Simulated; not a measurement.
# CH7AlOSi2: molecular dynamics

Aim: follow the molecule's vibrations and see whether its bonds hold. The start is relaxed first. Runs: 132 steps of 0.5 fs under a Langevin thermostat at 100 K; 150 steps of 0.25 fs under a Nosé-Hoover thermostat at 300 K. SMILES of the start: [OH][Al]1[CH2][SiH2][SiH2]1.

Program: an electronic-structure code. Level of theory: RKS B3LYP-D4/6-31G. These are calculated values, not measurements.

### Step 1. The starting structure

Bond lengths: O1–Al2 1.822 Å, Al2–C3 2.018 Å, C3–Si4 1.851 Å, Al2–Si5 2.375 Å, Si4–Si5 2.194 Å, O1–H6 1.042 Å, C3–H7 1.072 Å, C3–H8 1.168 Å, Si4–H9 1.391 Å, Si4–H10 1.529 Å, Si5–H11 1.473 Å, Si5–H12 1.475 Å. Angles (14 of 22 angles, heavy atoms first): O1–Al2–C3 136.8°, O1–Al2–Si5 139.6°, C3–Al2–Si5 83.6°, Al2–C3–Si4 101.5°, C3–Si4–Si5 92.9°, Al2–Si5–Si4 81.9°, Al2–O1–H6 103.4°, Al2–C3–H7 112.3°, Al2–C3–H8 108.4°, Si4–C3–H7 115.8°, Si4–C3–H8 107.6°, C3–Si4–H9 114.0°, C3–Si4–H10 106.9°, Si5–Si4–H9 114.4°.

As a file:

```xyz
12

O     0.2864    1.9366    2.5187
Al    0.1410    0.8472    1.0655
C     0.1428   -1.1393    0.7103
Si    0.0812   -1.1825   -1.1396
Si   -0.0737    1.0003   -1.2946
H    -0.7044    2.1185    2.7850
H    -0.6564   -1.6437    1.2158
H     1.1764   -1.5723    1.0389
H     1.2178   -1.7223   -1.7318
H    -1.2561   -1.8166   -1.5244
H    -1.3958    1.5161   -1.6885
H     1.1180    1.6028   -1.9215
```

### Step 2. Preparing the start

The input, input.yaml:

```yaml
crystal:
  periodic: [false, false, false]
  atoms:
    - { symbol: O, position_ang: [0.2864, 1.9366, 2.5187] }
    - { symbol: Al, position_ang: [0.141, 0.8472, 1.0655] }
    - { symbol: C, position_ang: [0.1428, -1.1393, 0.7103] }
    - { symbol: Si, position_ang: [0.0812, -1.1825, -1.1396] }
    - { symbol: Si, position_ang: [-0.0737, 1.0003, -1.2946] }
    - { symbol: H, position_ang: [-0.7044, 2.1185, 2.785] }
    - { symbol: H, position_ang: [-0.6564, -1.6437, 1.2158] }
    - { symbol: H, position_ang: [1.1764, -1.5723, 1.0389] }
    - { symbol: H, position_ang: [1.2178, -1.7223, -1.7318] }
    - { symbol: H, position_ang: [-1.2561, -1.8166, -1.5244] }
    - { symbol: H, position_ang: [-1.3958, 1.5161, -1.6885] }
    - { symbol: H, position_ang: [1.118, 1.6028, -1.9215] }
basis:
  gaussian: { orbitals: "6-31G" }
hamiltonian:
  xc: b3lyp
  dispersion: d4
relax:
  f_tol: 0.02
  max_steps: 40
```

On the command line:

```
$ dft run input.yaml --threads 1 --pin off --max-ram 2048MiB --backend cpu --events-out ev --progress --plain --runs-dir out
```

Output, shortened:

```text
Warning: RAYON_NUM_THREADS=1 ignored (pool sized by the plan → 1); use --threads N
[...]
Functional definition: B3LYP
[...]
907 factors; integrals over basis functions are off by at most 1.9e-4 eV
[...]
mean field -25547.68209782 eV, -938.8600002539 hartree, gradient 5.9e-5 eV, S^2 0.000000; 0 other end points of the search recorded, 0 dependent functions left out
[...]
reference -25547.68239833 eV, -938.8600112975 hartree; 31, 31 occupied and 40, 40 virtual orbitals, 907 factors
relax step   1: F+E_penalty+E_count = -25548.18387675 eV  Δ(F+E_penalty+E_count) = +0.000e0 eV  max|allowed force component| = 2.775e0 eV/Å  Δτ_max = 0.0000 Å  (27 SCF iters, accepted)
[...]
relax step   4: F+E_penalty+E_count = -25549.46940758 eV  Δ(F+E_penalty+E_count) = -1.110e-1 eV  max|allowed force component| = 9.610e-1 eV/Å  Δτ_max = 0.2000 Å  (28 SCF iters, accepted)
[...]
relax step   7: F+E_penalty+E_count = -25549.47790653 eV  Δ(F+E_penalty+E_count) = +9.863e-2 eV  max|allowed force component| = 2.756e0 eV/Å  Δτ_max = 0.1905 Å  (29 SCF iters, rejected (line search))
[...]
relax step  10: F+E_penalty+E_count = -25549.55458213 eV  Δ(F+E_penalty+E_count) = +6.148e-2 eV  max|allowed force component| = 6.626e-1 eV/Å  Δτ_max = 0.1140 Å  (30 SCF iters, rejected (line search))
[...]
relax step  12: F+E_penalty+E_count = -25549.62097484 eV  Δ(F+E_penalty+E_count) = -1.006e-3 eV  max|allowed force component| = 2.454e-2 eV/Å  Δτ_max = 0.0302 Å  (31 SCF iters, accepted)
[...]
907 factors; integrals over basis functions are off by at most 1.7e-4 eV
mean field -25549.13481966 eV, -938.9133867969 hartree, gradient 2.5e-5 eV, S^2 0.000000; 1 other end points of the search recorded, 0 dependent functions left out
[...]
reference -25549.13512510 eV, -938.9133980218 hartree; 31, 31 occupied and 40, 40 virtual orbitals, 907 factors
Total energy: -25549.62139441 eV, -938.9312680893 hartree
Atom 0 at    -0.173667     1.618620     2.547659 Å, force    -0.004210     0.018826     0.008936 eV/Å
Atom 1 at    -0.008469     0.772852     1.070952 Å, force     0.001184     0.013713     0.008267 eV/Å
Atom 2 at     0.229935    -1.185319     0.822539 Å, force     0.013694    -0.006470     0.000173 eV/Å
Atom 3 at     0.022910    -1.223918    -1.114234 Å, force     0.010054     0.004559     0.000288 eV/Å
Atom 4 at    -0.091757     1.170100    -1.370353 Å, force    -0.008392    -0.003195    -0.007523 eV/Å
Atom 5 at    -0.315497     2.438915     3.022909 Å, force     0.003283    -0.018885    -0.011723 eV/Å
Atom 6 at    -0.504817    -1.809581     1.344411 Å, force    -0.000806    -0.004941    -0.000612 eV/Å
Atom 7 at     1.225143    -1.538958     1.125135 Å, force    -0.013181     0.004747    -0.003292 eV/Å
Atom 8 at     1.179184    -1.884365    -1.815032 Å, force    -0.008610    -0.005645     0.000263 eV/Å
Atom 9 at    -1.256486    -1.907283    -1.516039 Å, force     0.004115    -0.003437    -0.004015 eV/Å
Atom 10 at    -1.333137     1.705540    -2.035028 Å, force     0.007366     0.004062     0.006128 eV/Å
Atom 11 at     1.103859     1.788197    -2.049120 Å, force    -0.004497    -0.003335     0.003111 eV/Å
Dipole moment:    -0.006399     0.251390     0.234257 e Å
```

It took 66 s on 1 thread of Arm Neoverse V2, shared host; peak memory 0.17 GiB.

Step by step:

| step | energy from step 1 (eV) | largest force component (eV/Å) |
| --- | --- | --- |
| 1 | 0.0000 | 2.7746 |
| 2 | -0.9468 | 1.7715 |
| 3 | -1.1745 | 1.3615 |
| 4 | -1.2855 | 0.9610 |
| 5 | -1.3694 | 0.3418 |
| 6 | -1.3927 | 0.1935 |
| 7x | -1.2940 | 2.7561 |
| 8 | -1.4220 | 0.1073 |
| 9 | -1.4322 | 0.0848 |
| 10x | -1.3707 | 0.6626 |
| 11 | -1.4361 | 0.0409 |
| 12 | -1.4371 | 0.0245 |
| 13 | -1.4372 | 0.0189 |

Step 1 is the start. 2 steps were tried and not accepted (marked x).

After: Bond lengths: O1–Al2 1.710 Å, Al2–C3 1.988 Å, C3–Si4 1.948 Å, Al2–Si5 2.475 Å, Si4–Si5 2.410 Å, O1–H6 0.959 Å, C3–H7 1.096 Å, C3–H8 1.099 Å, Si4–H9 1.505 Å, Si4–H10 1.505 Å, Si5–H11 1.506 Å, Si5–H12 1.507 Å. Angles (14 of 22 angles, heavy atoms first): O1–Al2–C3 127.4°, O1–Al2–Si5 140.3°, C3–Al2–Si5 92.2°, Al2–C3–Si4 97.5°, C3–Si4–Si5 95.2°, Al2–Si5–Si4 74.6°, Al2–O1–H6 150.0°, Al2–C3–H7 114.9°, Al2–C3–H8 113.0°, Si4–C3–H7 113.0°, Si4–C3–H8 111.3°, C3–Si4–H9 113.0°, C3–Si4–H10 111.4°, Si5–Si4–H9 115.0°.

### Step 3. Run 1

132 steps of 0.5 fs under a Langevin thermostat at 100 K, from the relaxed start.

The input, input.yaml:

```yaml
crystal:
  periodic: [false, false, false]
  atoms:
    - { symbol: O, position_ang: [-0.173667, 1.61862, 2.547659] }
    - { symbol: Al, position_ang: [-0.008469, 0.772852, 1.070952] }
    - { symbol: C, position_ang: [0.229935, -1.185319, 0.822539] }
    - { symbol: Si, position_ang: [0.02291, -1.223918, -1.114234] }
    - { symbol: Si, position_ang: [-0.091757, 1.1701, -1.370353] }
    - { symbol: H, position_ang: [-0.315497, 2.438915, 3.022909] }
    - { symbol: H, position_ang: [-0.504817, -1.809581, 1.344411] }
    - { symbol: H, position_ang: [1.225143, -1.538958, 1.125135] }
    - { symbol: H, position_ang: [1.179184, -1.884365, -1.815032] }
    - { symbol: H, position_ang: [-1.256486, -1.907283, -1.516039] }
    - { symbol: H, position_ang: [-1.333137, 1.70554, -2.035028] }
    - { symbol: H, position_ang: [1.103859, 1.788197, -2.04912] }
basis:
  gaussian: { orbitals: "6-31G" }
hamiltonian:
  xc: b3lyp
  dispersion: d4
md:
  timestep: 0.5
  n_steps: 132
  ensemble: nvt_langevin
  temperature: 100.0
  initial_velocities: maxwell_boltzmann
  seed: 224165
  friction: 0.5
```

On the command line:

```
$ dft run input.yaml --threads 1 --pin off --max-ram 2048MiB --backend cpu --events-out ev --progress --plain --runs-dir out
```

Output, shortened:

```text
Warning: RAYON_NUM_THREADS=1 ignored (pool sized by the plan → 1); use --threads N
[...]
Functional definition: B3LYP
[...]
907 factors; integrals over basis functions are off by at most 1.7e-4 eV
[...]
mean field -25549.13478947 eV, -938.9133856874 hartree, gradient 7.3e-5 eV, S^2 0.000000; 0 other end points of the search recorded, 0 dependent functions left out
[...]
reference -25549.13509413 eV, -938.9133968834 hartree; 31, 31 occupied and 40, 40 virtual orbitals, 907 factors
md step     0: t =     0.00 fs  T =    91.7 K  F+E_penalty+E_count = -25549.62105876 eV  E_kin = 0.142186 eV  (26 SCF iters)
[...]
md step    16: t =     8.00 fs  T =    88.7 K  F+E_penalty+E_count = -25549.52051563 eV  E_kin = 0.137597 eV  (25 SCF iters)
[...]
md step    32: t =    16.00 fs  T =   101.2 K  F+E_penalty+E_count = -25549.51264447 eV  E_kin = 0.156929 eV  (31 SCF iters)
[...]
md step    48: t =    24.00 fs  T =    89.8 K  F+E_penalty+E_count = -25549.55340002 eV  E_kin = 0.139226 eV  (23 SCF iters)
[...]
md step    63: t =    31.50 fs  T =   100.7 K  F+E_penalty+E_count = -25549.52783316 eV  E_kin = 0.156186 eV  (23 SCF iters)
md step    64: t =    32.00 fs  T =   121.7 K  F+E_penalty+E_count = -25549.54339052 eV  E_kin = 0.188741 eV  (28 SCF iters)
```

### Step 4. More of the same log: dynamics from the start

The log, continued, shortened:

```text
md step    65: t =    32.50 fs  T =    86.9 K  F+E_penalty+E_count = -25549.55310682 eV  E_kin = 0.134809 eV  (24 SCF iters)
[...]
md step    82: t =    41.00 fs  T =    74.8 K  F+E_penalty+E_count = -25549.54093009 eV  E_kin = 0.116091 eV  (24 SCF iters)
[...]
md step    99: t =    49.50 fs  T =    79.9 K  F+E_penalty+E_count = -25549.49364945 eV  E_kin = 0.123993 eV  (23 SCF iters)
[...]
md step   116: t =    58.00 fs  T =   101.3 K  F+E_penalty+E_count = -25549.49216292 eV  E_kin = 0.157101 eV  (24 SCF iters)
[...]
md step   131: t =    65.50 fs  T =   107.6 K  F+E_penalty+E_count = -25549.52021848 eV  E_kin = 0.166978 eV  (23 SCF iters)
[...]
md step   132: t =    66.00 fs  T =    91.5 K  F+E_penalty+E_count = -25549.52623462 eV  E_kin = 0.141861 eV  (28 SCF iters)
Total energy: -25549.52653959 eV, -938.9277822387 hartree
[...]
Atom 2 at     0.230300    -1.164726     0.838209 Å, force     0.361195    -0.057278    -0.307925 eV/Å
Atom 3 at     0.033201    -1.201553    -1.112652 Å, force     0.644891    -0.173680     0.179465 eV/Å
Atom 4 at    -0.111617     1.196155    -1.332772 Å, force    -0.518707     0.465510    -0.641906 eV/Å
Atom 5 at    -0.411540     2.343982     3.071781 Å, force    -0.075384     0.456911     0.335325 eV/Å
Atom 6 at    -0.493125    -1.825642     1.317699 Å, force    -0.184827     0.027348     0.188339 eV/Å
Atom 7 at     1.230870    -1.531176     1.140190 Å, force    -0.246601     0.169808    -0.098832 eV/Å
Atom 8 at     1.301640    -1.814995    -1.723937 Å, force    -0.490271     0.189883     0.003340 eV/Å
Atom 9 at    -1.194185    -1.967958    -1.489531 Å, force    -0.083503    -0.060497    -0.163629 eV/Å
Atom 10 at    -1.276188     1.888639    -2.075672 Å, force     0.212646    -0.447809     0.396592 eV/Å
Atom 11 at     1.057090     1.826514    -2.025398 Å, force     0.333015    -0.041333     0.049469 eV/Å
Dipole moment:    -0.095570     0.233453     0.228555 e Å
```

Wall time 9.6 min (1 thread of Arm Neoverse V2, shared host); peak memory 0.16 GiB.

### Step 5. The trajectory

The trajectory, every 10 steps (energies from step 0):

| time (fs) | T (K) | potential energy change (meV/atom) |
| --- | --- | --- |
| 0.0 | 92 | 0.0 |
| 5.0 | 113 | 3.8 |
| 10.0 | 76 | 6.8 |
| 15.0 | 116 | 5.9 |
| 20.0 | 118 | 6.1 |
| 25.0 | 92 | 5.3 |
| 30.0 | 76 | 10.1 |
| 35.0 | 113 | 4.9 |
| 40.0 | 76 | 5.6 |
| 45.0 | 90 | 8.9 |
| 50.0 | 68 | 10.6 |
| 55.0 | 91 | 7.4 |
| 60.0 | 83 | 9.2 |
| 65.0 | 114 | 8.5 |
| 66.0 | 91 | 7.9 |

time (fs), T (K) and a bar:
```
      0.0         92 ##############
      3.0         72 #######
      5.5        120 #########################
      8.5         52 
     11.5        104 ###################
     14.5        124 ##########################
     17.0         89 #############
     20.0        118 ########################
     23.0        111 #####################
     26.0        105 ###################
     28.5         86 ############
     31.5        101 ##################
     34.5         85 ############
     37.5        134 ##############################
     40.0         76 #########
     43.0         77 #########
     46.0         69 ######
     49.0        107 ####################
     51.5        117 ########################
     54.5         83 ###########
     57.5        115 #######################
     60.5        115 #######################
     63.0        112 ######################
     66.0         91 ##############
```

### Step 6. Frames from the trajectory

Extended XYZ, with forces in eV/Å:

```xyz
12
time_fs=8.0 T=89 dE=0.1005
O    -0.173    1.618    2.552    0.342   -1.668   -1.397
Al   -0.007    0.758    1.073   -0.028    0.477    0.306
C     0.228   -1.180    0.797    0.057    0.407   -0.058
Si    0.028   -1.224   -1.121    0.804    0.156   -0.011
Si   -0.091    1.159   -1.372    0.665   -0.044   -0.009
H    -0.344    2.356    3.088   -0.305    1.403    0.993
H    -0.466   -1.786    1.347   -0.750   -0.496    0.272
H     1.194   -1.534    1.117    0.796   -0.148    0.090
H     1.210   -1.900   -1.810   -0.311    0.134    0.119
H    -1.233   -1.867   -1.489   -0.621   -0.408   -0.259
H    -1.327    1.648   -2.027   -0.304    0.214   -0.224
H     1.139    1.723   -2.087   -0.343   -0.027    0.178
12
time_fs=16.5 T=74 dE=0.1237
O    -0.186    1.626    2.546    0.392   -1.911   -1.781
Al   -0.013    0.757    1.075   -0.057    0.485    0.572
C     0.224   -1.179    0.811   -0.984   -0.670    0.172
Si    0.020   -1.222   -1.120   -0.178   -0.069   -0.028
Si   -0.096    1.153   -1.357    0.681    0.372   -0.563
H    -0.342    2.327    3.124   -0.347    1.614    1.294
H    -0.514   -1.851    1.340    0.752    0.602   -0.397
H     1.224   -1.531    1.021    0.487   -0.210    0.457
H     1.195   -1.919   -1.778   -0.253    0.069   -0.003
H    -1.306   -1.843   -1.469    0.087   -0.138   -0.129
H    -1.314    1.709   -2.044   -0.012   -0.006   -0.001
H     1.153    1.708   -2.103   -0.566   -0.141    0.408
12
time_fs=25.0 T=92 dE=0.0640
O    -0.194    1.621    2.539   -0.283    0.592    0.537
Al   -0.037    0.762    1.078    0.213    0.232   -0.082
C     0.220   -1.175    0.806    0.640    0.066    0.109
Si    0.029   -1.210   -1.118   -0.260    0.034    0.236
Si   -0.089    1.169   -1.369   -0.502    0.195   -0.066
H    -0.429    2.375    3.106    0.228   -0.608   -0.500
H    -0.487   -1.771    1.368   -0.375   -0.398    0.096
H     1.224   -1.556    1.067   -0.163    0.194    0.094
H     1.221   -1.873   -1.723    0.046   -0.119   -0.234
H    -1.265   -1.884   -1.453   -0.043   -0.132   -0.238
H    -1.361    1.739   -2.018    0.422   -0.192    0.116
H     1.116    1.745   -2.047    0.077    0.135   -0.068
12
time_fs=33.0 T=58 dE=0.0616
O    -0.183    1.614    2.550   -0.195    0.158    0.120
Al   -0.035    0.771    1.073    0.209   -0.018    0.047
C     0.216   -1.187    0.799   -0.326    0.154    0.477
Si    0.034   -1.209   -1.132   -0.626   -0.498    0.133
Si   -0.095    1.171   -1.362   -0.720    0.190   -0.190
H    -0.468    2.354    3.095    0.138   -0.181   -0.165
H    -0.538   -1.761    1.366   -0.003   -0.004   -0.355
H     1.172   -1.578    1.140    0.383   -0.009    0.014
H     1.229   -1.819   -1.793    0.085   -0.092   -0.103
H    -1.235   -2.009   -1.480    0.443    0.353   -0.072
H    -1.327    1.752   -2.064    0.282   -0.192    0.207
H     1.086    1.757   -2.048    0.329    0.138   -0.114
12
time_fs=41.0 T=75 dE=0.0801
O    -0.166    1.595    2.560   -0.532    0.753    0.563
Al   -0.028    0.766    1.072    0.137    0.197    0.097
C     0.217   -1.165    0.812   -0.325    0.067   -0.312
Si    0.041   -1.204   -1.133    0.475   -0.085    0.381
Si   -0.101    1.161   -1.356    0.160    0.364   -0.256
H    -0.528    2.335    3.087    0.454   -0.692   -0.530
H    -0.554   -1.770    1.289   -0.207   -0.160    0.134
H     1.165   -1.553    1.152    0.578   -0.188    0.166
H     1.248   -1.845   -1.777   -0.148    0.076   -0.041
H    -1.189   -1.945   -1.462   -0.439   -0.272   -0.288
H    -1.258    1.817   -2.041   -0.249   -0.078   -0.049
H     1.103    1.717   -2.076    0.096    0.017    0.135
12
time_fs=49.5 T=80 dE=0.1274
O    -0.162    1.590    2.566   -0.765    0.834    0.677
Al   -0.029    0.768    1.070    0.345    0.233    0.133
C     0.243   -1.160    0.820    0.900   -0.240   -0.172
Si    0.046   -1.209   -1.124   -0.591    0.166    0.573
Si   -0.104    1.174   -1.356    0.072   -0.233    0.205
H    -0.601    2.281    3.110    0.644   -0.782   -0.670
H    -0.497   -1.741    1.345   -0.631   -0.436    0.204
H     1.212   -1.597    1.144   -0.277    0.406   -0.162
H     1.187   -1.839   -1.792    0.596   -0.234   -0.337
H    -1.185   -1.968   -1.490   -0.227   -0.071   -0.119
H    -1.254    1.819   -2.016   -0.523    0.099   -0.254
H     1.093    1.668   -2.074    0.456    0.257   -0.079
12
time_fs=58.0 T=101 dE=0.1289
O    -0.154    1.578    2.567   -0.171    0.003    0.032
Al   -0.019    0.775    1.070    0.171    0.141    0.045
C     0.232   -1.159    0.831   -0.562   -0.129   -0.228
Si    0.036   -1.203   -1.117    0.163    0.258    0.441
Si   -0.114    1.198   -1.354    1.624   -0.082   -0.007
H    -0.534    2.282    3.089    0.053    0.174    0.123
H    -0.536   -1.749    1.365    0.233    0.063   -0.199
H     1.204   -1.539    1.124    0.379   -0.160    0.197
H     1.207   -1.844   -1.768    0.313   -0.045   -0.172
H    -1.156   -1.965   -1.517   -0.577   -0.228   -0.190
H    -1.224    1.825   -2.028   -1.037    0.376   -0.524
H     1.149    1.809   -2.056   -0.590   -0.370    0.482
12
time_fs=66.0 T=91 dE=0.0948
O    -0.150    1.584    2.569   -0.015   -0.145   -0.029
Al   -0.017    0.791    1.075    0.062   -0.384    0.089
C     0.230   -1.165    0.838    0.361   -0.057   -0.308
Si    0.033   -1.202   -1.113    0.645   -0.174    0.179
Si   -0.112    1.196   -1.333   -0.519    0.466   -0.642
H    -0.411    2.344    3.072   -0.075    0.457    0.335
H    -0.493   -1.826    1.318   -0.185    0.027    0.188
H     1.231   -1.531    1.140   -0.247    0.170   -0.099
H     1.302   -1.815   -1.724   -0.490    0.190    0.003
H    -1.194   -1.968   -1.490   -0.084   -0.060   -0.164
H    -1.276    1.889   -2.076    0.213   -0.448    0.397
H     1.057    1.827   -2.025    0.333   -0.041    0.050
```

On run 1: Against a set 100 K the second half averages 99 K with a spread of 21 K. A friction of 0.5 per fs wipes out velocities within 2 fs: the temperature is held, but the motion is overdamped and says nothing of rates. The bonding pattern survives the run.

### Step 7. Run 2

150 steps of 0.25 fs under a Nosé-Hoover thermostat at 300 K, from the relaxed start.

input.yaml: that of step 3 with these lines changed.

```diff
@@ -21,8 +21,8 @@
 md:
-  timestep: 0.5
-  n_steps: 132
-  ensemble: nvt_langevin
-  temperature: 100.0
+  timestep: 0.25
+  n_steps: 150
+  ensemble: nvt_nose_hoover
+  temperature: 300.0
   initial_velocities: maxwell_boltzmann
-  seed: 224165
-  friction: 0.5
+  seed: 135192
+  nose_hoover: { tau: 50.0, chain_length: 3 }
```

On the command line:

```
$ dft run input.yaml --threads 1 --pin off --max-ram 2048MiB --backend cpu --events-out ev --progress --plain --runs-dir out
```

Output, shortened:

```text
Warning: RAYON_NUM_THREADS=1 ignored (pool sized by the plan → 1); use --threads N
[...]
Functional definition: B3LYP
[...]
907 factors; integrals over basis functions are off by at most 1.7e-4 eV
[...]
mean field -25549.13478947 eV, -938.9133856874 hartree, gradient 7.3e-5 eV, S^2 0.000000; 0 other end points of the search recorded, 0 dependent functions left out
[...]
reference -25549.13509413 eV, -938.9133968834 hartree; 31, 31 occupied and 40, 40 virtual orbitals, 907 factors
md step     0: t =     0.00 fs  T =   300.0 K  F+E_penalty+E_count = -25549.62105876 eV  E_kin = 0.387780 eV  conserved = -25549.23327876 eV  (26 SCF iters)
[...]
md step    18: t =     4.50 fs  T =   227.9 K  F+E_penalty+E_count = -25549.52746962 eV  E_kin = 0.294520 eV  conserved = -25549.23318802 eV  (24 SCF iters)
[...]
md step    36: t =     9.00 fs  T =   130.3 K  F+E_penalty+E_count = -25549.40016302 eV  E_kin = 0.168408 eV  conserved = -25549.23310236 eV  (24 SCF iters)
[...]
md step    54: t =    13.50 fs  T =    96.5 K  F+E_penalty+E_count = -25549.35455830 eV  E_kin = 0.124752 eV  conserved = -25549.23310549 eV  (24 SCF iters)
[...]
md step    72: t =    18.00 fs  T =   116.5 K  F+E_penalty+E_count = -25549.37675689 eV  E_kin = 0.150544 eV  conserved = -25549.23312629 eV  (24 SCF iters)
md step    73: t =    18.25 fs  T =   112.0 K  F+E_penalty+E_count = -25549.37069410 eV  E_kin = 0.144779 eV  conserved = -25549.23308336 eV  (24 SCF iters)
md step    74: t =    18.50 fs  T =   107.7 K  F+E_penalty+E_count = -25549.36484107 eV  E_kin = 0.139215 eV  conserved = -25549.23304269 eV  (24 SCF iters)
```

(Part 1 of 2 ends here.)
